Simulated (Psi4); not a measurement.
# PBE0/cc-pVDZ run of Si3NH9 (trisilylamine), part 2 of 2

Psi4 1.11. The steps go on from the part before.

## Step 3: The doublet cation at the same level

The input, h9nsi3.in:

```
memory 1600 mb

molecule {
  1 2
  Si    -0.98161824     2.72258512    -1.54173306
  N     -0.00130391    -0.00017008     0.00066140
  Si     1.48317045     0.21176271     2.91694345
  Si    -0.50189236    -2.93457460    -1.37471906
  H     -2.16961346     1.92614115    -3.96220766
  H     -2.85868320     4.14930945    -0.01358713
  H      1.18268510     4.42859207    -2.08888436
  H      0.03811578    -1.14834877     4.90593689
  H      4.07825574    -0.86139386     2.82865545
  H      1.63038011     2.94013039     3.57951923
  H     -3.23857484    -3.42707502    -1.77689058
  H      0.53972468    -4.86625264     0.38257505
  H      0.79933525    -3.14070592    -3.85630741
  units au
  symmetry c1
}

set basis cc-pVDZ
set reference uks
set puream true
set scf_type pk
set dft_radial_points 250
set dft_spherical_points 1202
set maxiter 100

energy('pbe0')
print_variables()
```

Command:

```sh
psi4 -i h9nsi3.in -o h9nsi3.out -n 1
```

h9nsi3.out:

```text
Psi4 1.11 release

   => Loading Basis Set <=

    Name: CC-PVDZ
    Role: ORBITAL
    Keyword: BASIS

         ---------------------------------------------------------
                                   SCF
                              UKS Reference
                        1 Threads,   1525 MiB Core
         ---------------------------------------------------------

  ==> Geometry <==

    Molecular point group: c1
    Full point group: C1

    Geometry (in Bohr), charge = 1, multiplicity = 2:

       Center              X                  Y                   Z               Mass
    ------------   -----------------  -----------------  -----------------  -----------------
         SI          -0.981373976657     2.722662930114    -1.541936862136    27.976926534650
         N           -0.001059646657    -0.000092269886     0.000457597864    14.003074004430
         SI           1.483414713343     0.211840520114     2.916739647864    27.976926534650
         SI          -0.501648096657    -2.934496789886    -1.374922862136    27.976926534650
         H           -2.169369196657     1.926218960114    -3.962411462136     1.007825032230
         H           -2.858438936657     4.149387260114    -0.013790932136     1.007825032230
         H            1.182929363343     4.428669880114    -2.089088162136     1.007825032230
         H            0.038360043343    -1.148270959886     4.905733087864     1.007825032230
         H            4.078500003343    -0.861316049886     2.828451647864     1.007825032230
         H            1.630624373343     2.940208200114     3.579315427864     1.007825032230
         H           -3.238330576657    -3.426997209886    -1.777094382136     1.007825032230
         H            0.539968943343    -4.866174829886     0.382371247864     1.007825032230
         H            0.799579513343    -3.140628109886    -3.856511212136     1.007825032230

  Running in c1 symmetry.

  Rotational constants: A =      0.10378  B =      0.10377  C =      0.05485 [cm^-1]
  Rotational constants: A =   3111.11123  B =   3110.82941  C =   1644.24848 [MHz]
  Nuclear repulsion =  292.486262596805659

  Charge       = 1
  Multiplicity = 2
  Electrons    = 57
  Nalpha       = 29
  Nbeta        = 28

  ==> Algorithm <==

  SCF Algorithm Type is PK.
  DIIS enabled.
  MOM disabled.
  Fractional occupation disabled.
  Guess Type is SAD.
  Energy threshold   = 1.00e-06
  Density threshold  = 1.00e-06
  Integral threshold = 1.00e-12

  ==> Primary Basis <==

  Basis Set: CC-PVDZ
    Blend: CC-PVDZ
    Number of shells: 57
    Number of basis functions: 113
    Number of Cartesian functions: 117
    Spherical Harmonics?: true
    Max angular momentum: 2

  ==> DFT Potential <==

   => LibXC <=

    Version 7.1.2

   => Composite Functional: PBE0 <=

    PBE0 Hyb-GGA Exchange-Correlation Functional

    Deriv               =              1
    GGA                 =           TRUE
    Meta                =          FALSE

    Exchange Hybrid     =           TRUE
    MP2 Hybrid          =          FALSE

   => Exchange Functionals <=

    0.7500   Perdew, Burke & Ernzerhof

   => Exact (HF) Exchange <=

    0.2500               HF

   => Correlation Functionals <=

    1.0000   Perdew, Burke & Ernzerhof

   => LibXC Density Thresholds  <==

    XC_HYB_GGA_XC_PBEH:  1.00E-15

   => Molecular Quadrature <=

    Radial Scheme          =       TREUTLER
    Pruning Scheme         =           NONE
    Nuclear Scheme         =       TREUTLER

    Blocking Scheme        =         OCTREE
    BS radius alpha        =              1
    Pruning alpha          =              1
    Radial Points          =            250
    Spherical Points       =           1202
    Total Points           =        3629176
    Total Blocks           =          23020
    Max Points             =            256
    Max Functions          =            113
    Weights Tolerance      =       1.00E-15

  ==> Integral Setup <==

  Using in-core PK algorithm.
   Calculation information:
      Number of atoms:                  13
      Number of AO shells:              57
      Number of primitives:            217
      Number of atomic orbitals:       117
      Number of basis functions:       113

      Integral cutoff                 1.00e-12
      Number of threads:                 1

  Performing in-core PK
  Using 41492922 doubles for integral storage.
  We computed 1300941 shell quartets total.
  Whereas there are 1367031 unique shell quartets.

  ==> DiskJK: Disk-Based J/K Matrices <==

    J tasked:                  Yes
    K tasked:                  Yes
    wK tasked:                  No
    Memory [MiB]:             1029
    Schwarz Cutoff:          1E-12

  Cached 1.1% of DFT collocation blocks in 0.114 [GiB].

  Minimum eigenvalue in the overlap matrix is 9.5753790116E-03.
  Reciprocal condition number of the overlap matrix is 1.9151388202E-03.
    Using symmetric orthogonalization.

  ==> Pre-Iterations <==

  SCF Guess: Superposition of Atomic Densities via on-the-fly atomic UHF (no occupation information).

   -------------------------
    Irrep   Nso     Nmo
   -------------------------
     A        113     113
   -------------------------
    Total     113     113
   -------------------------

  ==> Iterations <==

                        Total Energy        Delta E     RMS |[F,P]|

   @UKS iter SAD:  -927.78572513465247   -9.27786e+02   0.00000e+00
   @UKS iter   1:  -927.74120604522852    4.45191e-02   4.81450e-03 ADIIS/DIIS
   @UKS iter   2:  -927.44580329077689    2.95403e-01   8.03138e-03 ADIIS/DIIS
   @UKS iter   3:  -927.87864939154099   -4.32846e-01   4.16193e-04 ADIIS/DIIS
   @UKS iter   4:  -927.88088895693909   -2.23957e-03   3.01632e-04 ADIIS/DIIS
   @UKS iter   5:  -927.88167409087009   -7.85134e-04   9.87275e-05 DIIS
   @UKS iter   6:  -927.88178585251160   -1.11762e-04   2.64283e-05 DIIS
   @UKS iter   7:  -927.88179428913588   -8.43662e-06   3.41282e-06 DIIS
   @UKS iter   8:  -927.88179451338510   -2.24249e-07   1.19941e-06 DIIS
   @UKS iter   9:  -927.88179454621070   -3.28256e-08   3.82246e-07 DIIS
  Energy and wave function converged.

  ==> Post-Iterations <==

   Electrons on quadrature grid:
      Nalpha   =   28.9999998865 ; deviation = -1.135e-07
      Nbeta    =   27.9999998618 ; deviation = -1.382e-07
      Ntotal   =   56.9999997482 ; deviation = -2.518e-07

   @Spin Contamination Metric:   8.041781800E-03
   @S^2 Expected:                7.500000000E-01
   @S^2 Observed:                7.580417818E-01
   @S   Expected:                5.000000000E-01
   @S   Observed:                5.000000000E-01

    Orbital Energies [Eh]
    ---------------------

    Alpha Occupied:

       1A    -66.476665     2A    -66.476664     3A    -66.476664
       4A    -14.664564     5A     -5.549089     6A     -5.549086
       7A     -5.549073     8A     -3.884854     9A     -3.884841
      10A     -3.884839    11A     -3.881470    12A     -3.881464
      13A     -3.881462    14A     -3.881142    15A     -3.881139
      16A     -3.881129    17A     -1.143213    18A     -0.796253
      19A     -0.796240    20A     -0.710237    21A     -0.655994
      22A     -0.635196    23A     -0.635184    24A     -0.553356
      25A     -0.553344    26A     -0.545458    27A     -0.545440
      28A     -0.526833    29A     -0.517423

    Alpha Virtual:

      30A     -0.191475    31A     -0.123319    32A     -0.123295
      33A     -0.122928    34A     -0.122898    35A     -0.117699
      36A     -0.105204    37A     -0.105204    38A     -0.090524
      39A     -0.077473    40A     -0.046036    41A     -0.046010
      42A      0.072922    43A      0.072943    44A      0.081344
      45A      0.100115    46A      0.100123    47A      0.124266
      48A      0.124284    49A      0.126875    50A      0.153163
      51A      0.182673    52A      0.182679    53A      0.196336
      54A      0.201347    55A      0.201364    56A      0.212465
      57A      0.264722    58A      0.293784    59A      0.293804
      60A      0.316956    61A      0.316968    62A      0.338984
      63A      0.370928    64A      0.402943    65A      0.410367
      66A      0.410391    67A      0.461226    68A      0.461235
      69A      0.616869    70A      0.645866    71A      0.645888
      72A      0.678337    73A      0.690928    74A      0.690974
      75A      0.750247    76A      0.755388    77A      0.755440
      78A      0.761262    79A      0.956806    80A      0.956844
      81A      1.052179    82A      1.054035    83A      1.054050
      84A      1.093164    85A      1.140750    86A      1.140785
      87A      1.191247    88A      1.302131    89A      1.302212
      90A      1.302962    91A      1.392492    92A      1.392568
      93A      1.407330    94A      1.407391    95A      1.421861
      96A      1.491771    97A      1.499789    98A      1.555157
      99A      1.555236   100A      1.691250   101A      1.704213
     102A      1.704229   103A      1.715013   104A      1.715073
     105A      1.808869   106A      1.831796   107A      1.831830
     108A      1.845881   109A      1.848905   110A      1.848934
     111A      2.062558   112A      2.062587   113A      2.094141

    Beta Occupied:

       1A    -66.476913     2A    -66.476911     3A    -66.476911
       4A    -14.650566     5A     -5.549454     6A     -5.549451
       7A     -5.549438     8A     -3.885334     9A     -3.885322
      10A     -3.885320    11A     -3.881786    12A     -3.881781
      13A     -3.881780    14A     -3.881484    15A     -3.881481
      16A     -3.881471    17A     -1.106284    18A     -0.790283
      19A     -0.790270    20A     -0.699893    21A     -0.624177
      22A     -0.624168    23A     -0.597095    24A     -0.541182
      25A     -0.541167    26A     -0.535884    27A     -0.535863
      28A     -0.522301

    Beta Virtual:

      29A     -0.406469    30A     -0.187169    31A     -0.121578
      32A     -0.121555    33A     -0.119861    34A     -0.119832
      35A     -0.117314    36A     -0.103268    37A     -0.103267
      38A     -0.084557    39A     -0.058674    40A     -0.042073
      41A     -0.042047    42A      0.072918    43A      0.072939
      44A      0.084618    45A      0.101775    46A      0.101782
      47A      0.126121    48A      0.126138    49A      0.127296
      50A      0.158414    51A      0.188741    52A      0.188748
      53A      0.203710    54A      0.203728    55A      0.208124
      56A      0.219130    57A      0.264234    58A      0.294851
      59A      0.294871    60A      0.317075    61A      0.317086
      62A      0.349314    63A      0.375928    64A      0.402730
      65A      0.415562    66A      0.415587    67A      0.462672
      68A      0.462681    69A      0.627400    70A      0.649728
      71A      0.649751    72A      0.680667    73A      0.700700
      74A      0.700748    75A      0.757602    76A      0.757653
      77A      0.770317    78A      0.796983    79A      0.964775
      80A      0.964812    81A      1.060756    82A      1.062253
      83A      1.062269    84A      1.113763    85A      1.155147
      86A      1.155180    87A      1.202379    88A      1.309915
      89A      1.309994    90A      1.313356    91A      1.400318
      92A      1.400400    93A      1.415403    94A      1.415463
      95A      1.435411    96A      1.501057    97A      1.506562
      98A      1.561599    99A      1.561680   100A      1.698826
     101A      1.710887   102A      1.710905   103A      1.738379
     104A      1.738448   105A      1.811875   106A      1.851971
     107A      1.851999   108A      1.853885   109A      1.853915
     110A      1.855591   111A      2.069081   112A      2.069110
     113A      2.142807

    Final Occupation by Irrep:
              A
    DOCC [    28 ]
    SOCC [     1 ]
    NA   [    29 ]
    NB   [    28 ]

  @UKS Final Energy:  -927.88179454621070

   => Energetics <=

    Nuclear Repulsion Energy =            292.4862625968056591
    One-Electron Energy =               -1854.0842914966337958
    Two-Electron Energy =                 688.4024033663463342
    DFT Exchange-Correlation Energy =     -54.6861690127290032
    Empirical Dispersion Energy =           0.0000000000000000
    VV10 Nonlocal Energy =                  0.0000000000000000
    Total Energy =                       -927.8817945462106991

  UHF NO Occupations:
  HONO-2 :   27  A 1.9995224
  HONO-1 :   28  A 1.9979467
  HONO-0 :   29  A 1.0000000
  LUNO+0 :   30  A 0.0020533
  LUNO+1 :   31  A 0.0004776
  LUNO+2 :   32  A 0.0003425
  LUNO+3 :   33  A 0.0003421

Computation Completed

Properties will be evaluated at   0.000000,   0.000000,   0.000000 [a0]

Properties computed using the SCF density matrix

 Multipole Moments:

 ------------------------------------------------------------------------------------
     Multipole            Electronic (a.u.)      Nuclear  (a.u.)        Total (a.u.)
 ------------------------------------------------------------------------------------

 L = 1.  Multiply by 2.5417464519 to convert [e a0] to [Debye]
 Dipole X            :         -0.0017054            0.0019030            0.0001975
 Dipole Y            :         -0.0008123            0.0005445           -0.0002678
 Dipole Z            :          0.0014117           -0.0015026           -0.0000910
 Magnitude           :                                                    0.0003450

 ------------------------------------------------------------------------------------

	total time  =        363 seconds =       6.05 minutes

  Variable Map:
  ----------------------------------------------------------------------------
  "CURRENT ENERGY"              =>    -927.881794546211
  "CURRENT REFERENCE ENERGY"    =>    -927.881794546211
  "DD SOLVATION ENERGY"         =>       0.000000000000
  "DFT FUNCTIONAL TOTAL ENERGY" =>    -927.881794546211
  "DFT TOTAL ENERGY"            =>    -927.881794546211
  "DFT VV10 ENERGY"             =>       0.000000000000
  "DFT XC ENERGY"               =>     -54.686169012729
  "GRID ELECTRONS ALPHA"        =>      28.999999886483
  "GRID ELECTRONS BETA"         =>      27.999999861764
  "GRID ELECTRONS TOTAL"        =>      56.999999748247
  "NUCLEAR REPULSION ENERGY"    =>     292.486262596806
  "ONE-ELECTRON ENERGY"         =>   -1854.084291496634
  "PCM POLARIZATION ENERGY"     =>       0.000000000000
  "PE ENERGY"                   =>       0.000000000000
  "SCF ITERATION ENERGY"        =>    -927.881794546211
  "SCF ITERATIONS"              =>       9.000000000000
  "SCF TOTAL ENERGY"            =>    -927.881794546211
  "TWO-ELECTRON ENERGY"         =>     688.402403366346
  "XC GRID RADIAL POINTS"       =>     250.000000000000
  "XC GRID SPHERICAL POINTS"    =>    1202.000000000000
  "XC GRID TOTAL POINTS"        => 3629176.000000000000

  Array Variable Map:
  ----------------------------------------------------------------------------
  "CURRENT DIPOLE"              =>       0.000197549745 ... -0.000090955766 1 by 3
  "SCF DIPOLE"                  =>       0.000197549745 ... -0.000090955766 1 by 3
  "SCF TOTAL ENERGIES"          =>    -927.785725134652 ... -927.881794546211 1 by 10

    Psi4 run time: 0:06:02.45
```

It took 6.1 min on 1 thread of Intel Xeon at 2.60GHz (Ice Lake), shared host; peak memory 1.1 GiB.

## Step 4: What came out

The summary covers parts 1 to 2.

Level: PBE0/cc-pVDZ.

| quantity | value |
| --- | --- |
| singlet Si3NH9: total energy | -928.22256 Eh |
| singlet Si3NH9: dipole moment | 0.00 D |
| singlet Si3NH9: HOMO energy | -7.47 eV |
| singlet Si3NH9: LUMO energy | -0.03 eV |
| singlet Si3NH9: HOMO–LUMO gap | 7.44 eV |
| doublet cation: total energy | -927.88179 Eh |
| doublet cation: HOMO energy (highest over α and β) | -14.08 eV |
| doublet cation: LUMO energy (lowest over α and β) | -11.06 eV |
| doublet cation: ⟨S²⟩ | 0.758 |
| vertical ionisation energy (to the doublet cation) | 9.273 eV |

What this shows: The vertical ionisation energy comes to 9.27 eV (214 kcal/mol). −ε(HOMO) before ionisation, 7.47 eV, is 1.80 eV below this ionisation energy.
